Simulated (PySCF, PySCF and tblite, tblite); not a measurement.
# C6H10O3: conformers and averaged spectra, part 2 of 3

PySCF and tblite. Atoms count from 0. Earlier steps stand in the parts before.

## 5. Shieldings, conformer 2: PBE0/pcSseg-1 in acetonitrile

Job settings and geometry (Å):

```
{"job": {"xc": "PBE0", "basis": "pcSseg-1", "solvent": "acetonitrile", "kind": "nmr", "pop": false}, "charge": 0, "multiplicity": 1}
C      3.265868     0.003980    -0.114660
O      1.960396    -0.515811    -0.342376
C      0.939549     0.044948     0.311977
O      1.048253     0.956850     1.088018
C     -0.364890    -0.608674    -0.087574
C     -1.146446     0.296032    -1.068993
C     -2.416992     0.650445    -0.278927
O     -2.612420    -0.416548     0.617969
C     -1.334490    -0.737593     1.107771
H      3.846705    -0.735684     0.437438
H      3.202761     0.929851     0.459591
H      3.724541     0.186443    -1.085551
H     -0.144762    -1.575742    -0.539963
H     -0.586091     1.188086    -1.342915
H     -1.393829    -0.256022    -1.974042
H     -2.265396     1.587342     0.276016
H     -3.307452     0.735212    -0.901338
H     -1.374959    -1.743126     1.525579
H     -1.031834    -0.022921     1.887599
```

Log:

```text
coarse grid: 15976 points
cycle   1  E = -459.5188639267  dE =  1.463e+00  |g| = 9.596e-01  |ddm| = 3.824e+00
cycle   2  E = -459.2455806520  dE =  2.733e-01  |g| = 1.569e+00  |ddm| = 1.673e+00
cycle   3  E = -459.6757715546  dE = -4.302e-01  |g| = 2.038e-01  |ddm| = 1.157e+00
cycle   4  E = -459.6824186078  dE = -6.647e-03  |g| = 8.806e-02  |ddm| = 1.751e-01
cycle   5  E = -459.6836700680  dE = -1.251e-03  |g| = 1.769e-02  |ddm| = 5.391e-02
cycle   6  E = -459.6837327650  dE = -6.270e-05  |g| = 5.588e-03  |ddm| = 1.727e-02
cycle   7  E = -459.6837394805  dE = -6.716e-06  |g| = 9.188e-04  |ddm| = 4.641e-03
final grid: 154592 points
cycle   8  E = -459.7704507328  dE = -2.698e-05  |g| = 1.654e-02  |ddm| = 3.135e-02
cycle   9  E = -459.7703880317  dE =  6.270e-05  |g| = 2.508e-02  |ddm| = 2.498e-02
cycle  10  E = -459.7705002393  dE = -1.122e-04  |g| = 1.802e-03  |ddm| = 1.567e-02
cycle  11  E = -459.7705008462  dE = -6.069e-07  |g| = 3.946e-04  |ddm| = 1.248e-03
cycle  12  E = -459.7705008673  dE = -2.118e-08  |g| = 1.980e-04  |ddm| = 3.583e-04
cycle  13  E = -459.7705008747  dE = -7.371e-09  |g| = 2.736e-05  |ddm| = 1.405e-04
cycle  14  E = -459.7705008749  dE = -1.459e-10  |g| = 7.287e-06  |ddm| = 2.803e-05
converged SCF energy = -459.7705008749

GIAO shielding tensors (ppm)
atom      isotropic    diamagn.    paramagn.     s11        s22        s33       span
  0 C      135.467     243.553    -108.086     96.728    124.918    184.755     88.027
  1 O      140.030     402.319    -262.289    -40.874    226.729    234.236    275.110
  2 C        1.780     253.963    -252.183    -95.489     29.924     70.905    166.393
  3 O      -43.170     405.032    -448.201   -294.652   -178.157    343.300    637.953
  4 C      140.213     250.218    -110.005    116.824    140.457    163.359     46.535
  5 C      150.960     248.648     -97.687    119.984    161.374    171.524     51.539
  6 C      114.347     248.117    -133.770     71.451    104.460    167.132     95.681
  7 O      275.918     397.375    -121.457    196.831    274.975    355.949    159.119
  8 C      110.424     247.769    -137.345     68.035    103.835    159.402     91.367
  9 H       28.096      27.079       1.017     23.525     25.992     34.771     11.246
 10 H       26.407      28.532      -2.125     22.294     26.178     30.750      8.456
 11 H       27.967      27.513       0.454     23.493     26.142     34.265     10.772
 12 H       28.554      33.233      -4.679     24.517     27.090     34.055      9.538
 13 H       29.858      31.509      -1.651     25.594     29.019     34.960      9.367
 14 H       29.302      30.776      -1.474     23.739     27.684     36.482     12.743
 15 H       27.938      30.010      -2.071     23.166     26.782     33.867     10.701
 16 H       27.359      28.060      -0.701     22.860     25.742     33.476     10.616
 17 H       27.184      29.668      -2.484     22.671     26.702     32.180      9.508
 18 H       27.736      31.228      -3.492     22.614     28.067     32.527      9.913
```

Run time: 27 s. Hardware: 1 thread of Arm Neoverse V2, shared host.

This run: HOMO -7.48 eV, LUMO 0.23 eV; dipole 3.38 D.

## 6. Shieldings, conformer 3: PBE0/pcSseg-1 in acetonitrile

Job settings and geometry (Å):

```
{"job": {"xc": "PBE0", "basis": "pcSseg-1", "solvent": "acetonitrile", "kind": "nmr", "pop": false}, "charge": 0, "multiplicity": 1}
C      3.207797    -0.303139     0.238034
O      1.958994     0.357725     0.402367
C      0.901640    -0.431013     0.627989
O      0.970644    -1.626529     0.716251
C     -0.361626     0.401630     0.761231
C     -1.597070    -0.473273     1.015506
C     -2.503919    -0.177935    -0.191028
O     -1.651853     0.297689    -1.209652
C     -0.700499     1.108809    -0.574568
H      3.475298    -0.838727     1.151014
H      3.936314     0.474022     0.023123
H      3.152765    -1.018180    -0.584921
H     -0.183905     1.138939     1.545415
H     -1.294773    -1.520666     1.025302
H     -2.088068    -0.237234     1.956467
H     -3.020034    -1.057397    -0.574262
H     -3.245413     0.593659     0.066940
H     -1.123369     2.103275    -0.365263
H      0.157272     1.217596    -1.238028
```

Log:

```text
coarse grid: 15976 points
cycle   1  E = -459.5195200974  dE =  1.464e+00  |g| = 9.605e-01  |ddm| = 3.840e+00
cycle   2  E = -459.2485006904  dE =  2.710e-01  |g| = 1.565e+00  |ddm| = 1.608e+00
cycle   3  E = -459.6775114728  dE = -4.290e-01  |g| = 2.017e-01  |ddm| = 1.110e+00
cycle   4  E = -459.6840692244  dE = -6.558e-03  |g| = 8.629e-02  |ddm| = 1.749e-01
cycle   5  E = -459.6852671236  dE = -1.198e-03  |g| = 1.741e-02  |ddm| = 5.207e-02
cycle   6  E = -459.6853274034  dE = -6.028e-05  |g| = 5.543e-03  |ddm| = 1.675e-02
cycle   7  E = -459.6853339560  dE = -6.553e-06  |g| = 8.688e-04  |ddm| = 4.541e-03
final grid: 154592 points
cycle   8  E = -459.7722285159  dE = -2.956e-05  |g| = 1.597e-02  |ddm| = 2.977e-02
cycle   9  E = -459.7721724767  dE =  5.604e-05  |g| = 2.396e-02  |ddm| = 2.365e-02
cycle  10  E = -459.7722747768  dE = -1.023e-04  |g| = 1.841e-03  |ddm| = 1.449e-02
cycle  11  E = -459.7722754116  dE = -6.349e-07  |g| = 3.904e-04  |ddm| = 1.259e-03
cycle  12  E = -459.7722754320  dE = -2.036e-08  |g| = 2.003e-04  |ddm| = 3.503e-04
cycle  13  E = -459.7722754395  dE = -7.494e-09  |g| = 2.632e-05  |ddm| = 1.421e-04
cycle  14  E = -459.7722754396  dE = -1.374e-10  |g| = 7.724e-06  |ddm| = 2.740e-05
converged SCF energy = -459.7722754396

GIAO shielding tensors (ppm)
atom      isotropic    diamagn.    paramagn.     s11        s22        s33       span
  0 C      132.070     242.530    -110.460    101.083    115.505    179.623     78.540
  1 O      147.258     402.682    -255.424    -41.980    238.183    245.570    287.550
  2 C        1.380     253.700    -252.320    -89.948     26.398     67.689    157.637
  3 O      -79.032     404.404    -483.436   -367.310   -204.758    334.973    702.283
  4 C      139.457     252.211    -112.755    115.063    142.054    161.253     46.190
  5 C      158.012     250.032     -92.020    129.156    169.191    175.687     46.531
  6 C      114.250     245.444    -131.194     67.971    105.140    169.640    101.669
  7 O      275.423     399.296    -123.872    207.487    263.746    355.037    147.551
  8 C      110.192     245.941    -135.749     67.042    102.892    160.642     93.599
  9 H       27.686      27.166       0.519     23.782     25.262     34.013     10.232
 10 H       27.620      27.128       0.493     23.628     25.912     33.321      9.693
 11 H       27.654      28.634      -0.980     23.809     25.533     33.620      9.811
 12 H       28.527      32.349      -3.822     24.252     27.462     33.867      9.615
 13 H       29.047      31.782      -2.734     23.826     28.178     35.138     11.312
 14 H       29.702      29.958      -0.256     25.163     26.842     37.100     11.937
 15 H       27.321      28.385      -1.065     22.866     25.762     33.335     10.469
 16 H       27.963      28.360      -0.397     22.331     26.873     34.683     12.352
 17 H       27.684      30.427      -2.743     22.198     26.970     33.883     11.685
 18 H       27.345      31.194      -3.849     22.524     27.442     32.070      9.546
```

Wall time 27 s (1 thread of Arm Neoverse V2, shared host).

In short: HOMO -7.43 eV, LUMO 0.17 eV; dipole 2.97 D.

## 7. Shieldings, conformer 4: PBE0/pcSseg-1 in acetonitrile

Job settings and geometry (Å):

```
{"job": {"xc": "PBE0", "basis": "pcSseg-1", "solvent": "acetonitrile", "kind": "nmr", "pop": false}, "charge": 0, "multiplicity": 1}
C      3.204641     0.360630     0.115245
O      1.853309     0.500751    -0.306088
C      1.020051    -0.490612     0.029653
O      1.356139    -1.465694     0.644559
C     -0.380161    -0.185594    -0.462175
C     -1.008725     0.977285     0.328914
C     -2.477156     0.553619     0.373051
O     -2.447068    -0.845166     0.533731
C     -1.369683    -1.345347    -0.233946
H      3.245501     0.065052     1.165125
H      3.672733     1.330539    -0.031513
H      3.708115    -0.400110    -0.484505
H     -0.311789     0.076077    -1.520498
H     -0.603176     1.005709     1.340934
H     -0.853889     1.941742    -0.147157
H     -3.031200     0.973940     1.212510
H     -2.981999     0.824105    -0.567515
H     -1.737581    -1.735819    -1.191682
H     -0.905082    -2.158205     0.330077
```

Log:

```text
coarse grid: 15976 points
cycle   1  E = -459.5188406838  dE =  1.460e+00  |g| = 9.628e-01  |ddm| = 3.818e+00
cycle   2  E = -459.2468837522  dE =  2.720e-01  |g| = 1.569e+00  |ddm| = 1.650e+00
cycle   3  E = -459.6775243820  dE = -4.306e-01  |g| = 1.997e-01  |ddm| = 1.138e+00
cycle   4  E = -459.6838946125  dE = -6.370e-03  |g| = 8.743e-02  |ddm| = 1.743e-01
cycle   5  E = -459.6851344703  dE = -1.240e-03  |g| = 1.713e-02  |ddm| = 5.283e-02
cycle   6  E = -459.6851925728  dE = -5.810e-05  |g| = 5.564e-03  |ddm| = 1.661e-02
cycle   7  E = -459.6851991844  dE = -6.612e-06  |g| = 8.973e-04  |ddm| = 4.550e-03
final grid: 154592 points
cycle   8  E = -459.7716922447  dE = -2.751e-05  |g| = 1.608e-02  |ddm| = 3.008e-02
cycle   9  E = -459.7716345227  dE =  5.772e-05  |g| = 2.421e-02  |ddm| = 2.429e-02
cycle  10  E = -459.7717391257  dE = -1.046e-04  |g| = 1.809e-03  |ddm| = 1.502e-02
cycle  11  E = -459.7717397368  dE = -6.112e-07  |g| = 3.847e-04  |ddm| = 1.243e-03
cycle  12  E = -459.7717397570  dE = -2.014e-08  |g| = 1.924e-04  |ddm| = 3.513e-04
cycle  13  E = -459.7717397639  dE = -6.946e-09  |g| = 2.699e-05  |ddm| = 1.348e-04
cycle  14  E = -459.7717397641  dE = -1.423e-10  |g| = 7.679e-06  |ddm| = 2.756e-05
converged SCF energy = -459.7717397641

GIAO shielding tensors (ppm)
atom      isotropic    diamagn.    paramagn.     s11        s22        s33       span
  0 C      132.676     242.400    -109.724    100.470    117.210    180.348     79.878
  1 O      144.575     403.260    -258.685    -40.848    235.917    238.655    279.504
  2 C        2.927     253.162    -250.235    -90.585     30.413     68.953    159.538
  3 O      -64.314     404.224    -468.538   -326.205   -196.574    329.837    656.043
  4 C      139.985     251.223    -111.238    109.228    143.443    167.285     58.057
  5 C      150.798     247.336     -96.539    120.444    160.439    171.510     51.065
  6 C      113.004     247.618    -134.614     66.866    107.877    164.269     97.403
  7 O      287.502     398.633    -111.131    203.765    284.977    373.763    169.998
  8 C      114.557     245.781    -131.224     71.291    103.960    168.420     97.129
  9 H       27.374      28.285      -0.911     23.645     25.510     32.968      9.323
 10 H       27.663      27.310       0.353     23.672     25.970     33.347      9.674
 11 H       27.891      27.166       0.725     23.744     25.443     34.488     10.744
 12 H       28.373      32.724      -4.351     23.989     27.838     33.292      9.303
 13 H       29.915      31.665      -1.750     25.058     29.530     35.156     10.098
 14 H       29.323      30.976      -1.652     24.869     27.540     35.562     10.693
 15 H       27.359      28.280      -0.921     22.722     25.856     33.499     10.777
 16 H       27.878      29.216      -1.338     22.333     26.827     34.474     12.142
 17 H       27.593      29.683      -2.090     22.580     26.971     33.227     10.646
 18 H       27.048      30.843      -3.795     22.418     26.343     32.384      9.966
```

It took 27 s on 1 thread of Arm Neoverse V2, shared host.

Key values: HOMO -7.35 eV, LUMO 0.24 eV; dipole 4.23 D.

## 8. Couplings, conformer 1: B3LYP/6-31G*+pcJ-1

Job settings and geometry (Å):

```
{"job": {"xc": "B3LYP", "basis": {"default": "6-31G*", "H": "pcJ-1"}, "nuclei": ["H", "F", "P", "Si", "B"], "kind": "j"}, "charge": 0, "multiplicity": 1}
C      3.252036    -0.241870     0.029739
O      1.922602    -0.674305    -0.234655
C      0.974157     0.267944    -0.220241
O      1.188787     1.431344    -0.009039
C     -0.385672    -0.349561    -0.459012
C     -1.456113     0.672863    -0.869153
C     -2.540229     0.519985     0.213649
O     -2.337635    -0.751929     0.791869
C     -0.948528    -0.922942     0.867577
H      3.830950    -1.138805     0.233635
H      3.267324     0.432724     0.887623
H      3.655605     0.282027    -0.838860
H     -0.281167    -1.151393    -1.190918
H     -1.041932     1.679793    -0.873821
H     -1.852271     0.445809    -1.856845
H     -2.425461     1.300639     0.978737
H     -3.556410     0.547040    -0.178864
H     -0.737340    -1.983104     1.002207
H     -0.538507    -0.357010     1.718909
```

Log:

```text
coarse grid: 15976 points
cycle   1  E = -460.1892419120  dE =  1.449e+00  |g| = 1.060e+00  |ddm| = 3.890e+00
cycle   2  E = -459.6926003158  dE =  4.966e-01  |g| = 1.931e+00  |ddm| = 2.379e+00
cycle   3  E = -460.3835938265  dE = -6.910e-01  |g| = 3.272e-01  |ddm| = 1.737e+00
cycle   4  E = -460.4032586022  dE = -1.966e-02  |g| = 1.166e-01  |ddm| = 3.272e-01
cycle   5  E = -460.4055448514  dE = -2.286e-03  |g| = 3.066e-02  |ddm| = 9.198e-02
cycle   6  E = -460.4057554591  dE = -2.106e-04  |g| = 7.887e-03  |ddm| = 3.457e-02
cycle   7  E = -460.4057688549  dE = -1.340e-05  |g| = 1.646e-03  |ddm| = 7.797e-03
cycle   8  E = -460.4057694000  dE = -5.451e-07  |g| = 5.075e-04  |ddm| = 1.608e-03
final grid: 154592 points
cycle   9  E = -460.3311350999  dE = -4.820e-05  |g| = 7.232e-03  |ddm| = 2.982e-02
cycle  10  E = -460.3311272937  dE =  7.806e-06  |g| = 9.454e-03  |ddm| = 1.347e-02
cycle  11  E = -460.3311476459  dE = -2.035e-05  |g| = 1.454e-03  |ddm| = 7.975e-03
cycle  12  E = -460.3311480243  dE = -3.784e-07  |g| = 3.582e-04  |ddm| = 1.304e-03
cycle  13  E = -460.3311480412  dE = -1.691e-08  |g| = 2.006e-04  |ddm| = 3.835e-04
cycle  14  E = -460.3311480487  dE = -7.495e-09  |g| = 4.890e-05  |ddm| = 1.711e-04
cycle  15  E = -460.3311480492  dE = -4.653e-10  |g| = 9.752e-06  |ddm| = 4.767e-05
converged SCF energy = -460.3311480492

Indirect spin-spin couplings (Hz)
  i      j    bonds     total        FC       PSO       DSO        SD
  9 H   10 H    2    -11.181   -10.536     1.999    -2.644         -
  9 H   11 H    2    -11.098   -10.461     2.058    -2.695         -
  9 H   13 H    6     -0.271     0.054     0.689    -1.014         -
  9 H   14 H    6     -0.242     0.028     0.621    -0.891         -
  9 H   15 H    7     -0.221    -0.001     0.484    -0.703         -
  9 H   16 H    7     -0.265    -0.006     0.594    -0.853         -
 10 H   11 H    2    -12.923   -12.440     1.832    -2.315         -
 10 H   12 H    5     -0.258     0.167     0.915    -1.340         -
 10 H   13 H    6     -0.169     0.007     0.363    -0.539         -
 10 H   14 H    6     -0.254     0.044     0.679    -0.977         -
 10 H   16 H    7     -0.256    -0.007     0.561    -0.810         -
 11 H   13 H    6     -0.156    -0.024     0.233    -0.365         -
 11 H   14 H    6     -0.171    -0.001     0.361    -0.532         -
 11 H   15 H    7     -0.193     0.004     0.442    -0.640         -
 11 H   16 H    7     -0.239     0.002     0.558    -0.799         -
 11 H   17 H    6     -0.315    -0.040     0.648    -0.923         -
 11 H   18 H    6     -0.303    -0.036     0.604    -0.870         -
 12 H   13 H    3      4.780     5.352     1.259    -1.831         -
 12 H   14 H    3     12.963    12.619    -0.546     0.890         -
 12 H   15 H    4     -0.913    -0.324     1.379    -1.968         -
 12 H   16 H    4     -0.404    -0.027     0.825    -1.202         -
 12 H   17 H    3      9.705     9.360    -0.414     0.758         -
 12 H   18 H    3      9.338    10.040     1.479    -2.181         -
 13 H   14 H    2    -13.043   -12.772     1.701    -1.972         -
 13 H   15 H    3      9.468     9.137    -0.481     0.812         -
 13 H   16 H    3      1.399     1.853     0.977    -1.431         -
 13 H   17 H    4     -1.172    -0.551     1.375    -1.996         -
 13 H   18 H    4     -0.364    -0.258     0.216    -0.321         -
 14 H   15 H    3      9.210     9.980     1.536    -2.306         -
 14 H   16 H    3      9.890     9.707    -0.208     0.390         -
 14 H   17 H    4     -0.282     0.163     0.986    -1.431         -
 14 H   18 H    4     -0.970    -0.374     1.397    -1.994         -
 15 H   16 H    2     -9.060    -8.643     1.686    -2.103         -
 15 H   17 H    4     -1.475    -0.785     1.371    -2.060         -
 15 H   18 H    4      0.401     0.052    -0.843     1.192         -
 16 H   17 H    4     -0.238     0.411     1.444    -2.093         -
 16 H   18 H    4     -1.453    -0.768     1.365    -2.050         -
 17 H   18 H    2     -8.913    -8.610     1.455    -1.758         -
```

It took 39 s on 1 thread of Arm Neoverse V2, shared host.

Key values: HOMO -6.98 eV, LUMO 0.28 eV; dipole 1.73 D.

## 9. Couplings, conformer 2: B3LYP/6-31G*+pcJ-1

Job settings and geometry (Å):

```
{"job": {"xc": "B3LYP", "basis": {"default": "6-31G*", "H": "pcJ-1"}, "nuclei": ["H", "F", "P", "Si", "B"], "kind": "j"}, "charge": 0, "multiplicity": 1}
C      3.265868     0.003980    -0.114660
O      1.960396    -0.515811    -0.342376
C      0.939549     0.044948     0.311977
O      1.048253     0.956850     1.088018
C     -0.364890    -0.608674    -0.087574
C     -1.146446     0.296032    -1.068993
C     -2.416992     0.650445    -0.278927
O     -2.612420    -0.416548     0.617969
C     -1.334490    -0.737593     1.107771
H      3.846705    -0.735684     0.437438
H      3.202761     0.929851     0.459591
H      3.724541     0.186443    -1.085551
H     -0.144762    -1.575742    -0.539963
H     -0.586091     1.188086    -1.342915
H     -1.393829    -0.256022    -1.974042
H     -2.265396     1.587342     0.276016
H     -3.307452     0.735212    -0.901338
H     -1.374959    -1.743126     1.525579
H     -1.031834    -0.022921     1.887599
```

Log:

```text
coarse grid: 15976 points
cycle   1  E = -460.1882683281  dE =  1.450e+00  |g| = 1.057e+00  |ddm| = 3.887e+00
cycle   2  E = -459.6913022667  dE =  4.970e-01  |g| = 1.929e+00  |ddm| = 2.363e+00
cycle   3  E = -460.3802239139  dE = -6.889e-01  |g| = 3.348e-01  |ddm| = 1.739e+00
cycle   4  E = -460.4008476029  dE = -2.062e-02  |g| = 1.174e-01  |ddm| = 3.347e-01
cycle   5  E = -460.4031705989  dE = -2.323e-03  |g| = 3.057e-02  |ddm| = 9.227e-02
cycle   6  E = -460.4033803955  dE = -2.098e-04  |g| = 7.988e-03  |ddm| = 3.418e-02
cycle   7  E = -460.4033941987  dE = -1.380e-05  |g| = 1.672e-03  |ddm| = 7.990e-03
cycle   8  E = -460.4033947768  dE = -5.781e-07  |g| = 4.883e-04  |ddm| = 1.663e-03
final grid: 154592 points
cycle   9  E = -460.3294291529  dE = -4.676e-05  |g| = 7.486e-03  |ddm| = 2.900e-02
cycle  10  E = -460.3294187562  dE =  1.040e-05  |g| = 1.031e-02  |ddm| = 1.386e-02
cycle  11  E = -460.3294421922  dE = -2.344e-05  |g| = 1.680e-03  |ddm| = 8.553e-03
cycle  12  E = -460.3294427009  dE = -5.086e-07  |g| = 4.150e-04  |ddm| = 1.477e-03
cycle  13  E = -460.3294427256  dE = -2.475e-08  |g| = 2.128e-04  |ddm| = 4.437e-04
cycle  14  E = -460.3294427341  dE = -8.532e-09  |g| = 4.500e-05  |ddm| = 1.791e-04
cycle  15  E = -460.3294427345  dE = -3.986e-10  |g| = 9.927e-06  |ddm| = 4.557e-05
converged SCF energy = -460.3294427345

Indirect spin-spin couplings (Hz)
  i      j    bonds     total        FC       PSO       DSO        SD
  9 H   10 H    2    -12.500   -11.952     1.886    -2.434         -
  9 H   11 H    2    -11.626   -11.016     2.091    -2.701         -
  9 H   12 H    5     -0.203    -0.011     0.409    -0.600         -
  9 H   13 H    6     -0.322    -0.039     0.631    -0.914         -
  9 H   14 H    6     -0.310    -0.045     0.616    -0.881         -
  9 H   15 H    7     -0.226    -0.001     0.502    -0.726         -
  9 H   16 H    7     -0.232     0.030     0.609    -0.871         -
  9 H   18 H    6     -0.191    -0.030     0.319    -0.481         -
 10 H   11 H    2    -12.025   -11.429     1.933    -2.528         -
 10 H   12 H    5     -0.474    -0.044     0.916    -1.345         -
 10 H   14 H    6     -0.262     0.001     0.589    -0.852         -
 10 H   16 H    7     -0.232     0.002     0.536    -0.770         -
 10 H   17 H    6     -0.216     0.021     0.534    -0.771         -
 11 H   15 H    7     -0.174    -0.003     0.374    -0.545         -
 11 H   16 H    7     -0.173     0.028     0.471    -0.672         -
 11 H   17 H    6     -0.271    -0.003     0.627    -0.896         -
 11 H   18 H    6     -0.279     0.025     0.665    -0.970         -
 12 H   13 H    3      3.391     3.886     1.124    -1.620         -
 12 H   14 H    3     14.212    13.801    -0.599     1.010         -
 12 H   15 H    4     -0.994    -0.418     1.369    -1.945         -
 12 H   16 H    4     -0.462    -0.038     0.949    -1.373         -
 12 H   17 H    3      9.069     8.785    -0.392     0.675         -
 12 H   18 H    3      8.621     9.289     1.418    -2.086         -
 13 H   14 H    2    -12.703   -12.430     1.703    -1.976         -
 13 H   15 H    3      7.984     7.700    -0.397     0.681         -
 13 H   16 H    3      0.625     1.015     0.857    -1.248         -
 13 H   17 H    4     -1.152    -0.527     1.411    -2.036         -
 13 H   18 H    4     -0.521    -0.311     0.451    -0.661         -
 14 H   15 H    3     10.569    11.384     1.595    -2.410         -
 14 H   16 H    3      9.042     8.888    -0.167     0.321         -
 14 H   17 H    4     -0.349     0.051     0.863    -1.263         -
 14 H   18 H    4     -0.946    -0.348     1.405    -2.004         -
 15 H   16 H    2     -8.806    -8.391     1.678    -2.093         -
 15 H   17 H    4     -1.448    -0.753     1.389    -2.083         -
 15 H   18 H    4      0.439     0.046    -0.927     1.320         -
 16 H   17 H    4     -0.249     0.405     1.467    -2.121         -
 16 H   18 H    4     -1.471    -0.800     1.342    -2.013         -
 17 H   18 H    2     -9.507    -9.195     1.491    -1.803         -
```

Run time: 38 s. Hardware: 1 thread of Arm Neoverse V2, shared host.

Key values: HOMO -6.85 eV, LUMO 0.29 eV; dipole 2.52 D.

(Part 2 of 3 ends here.)
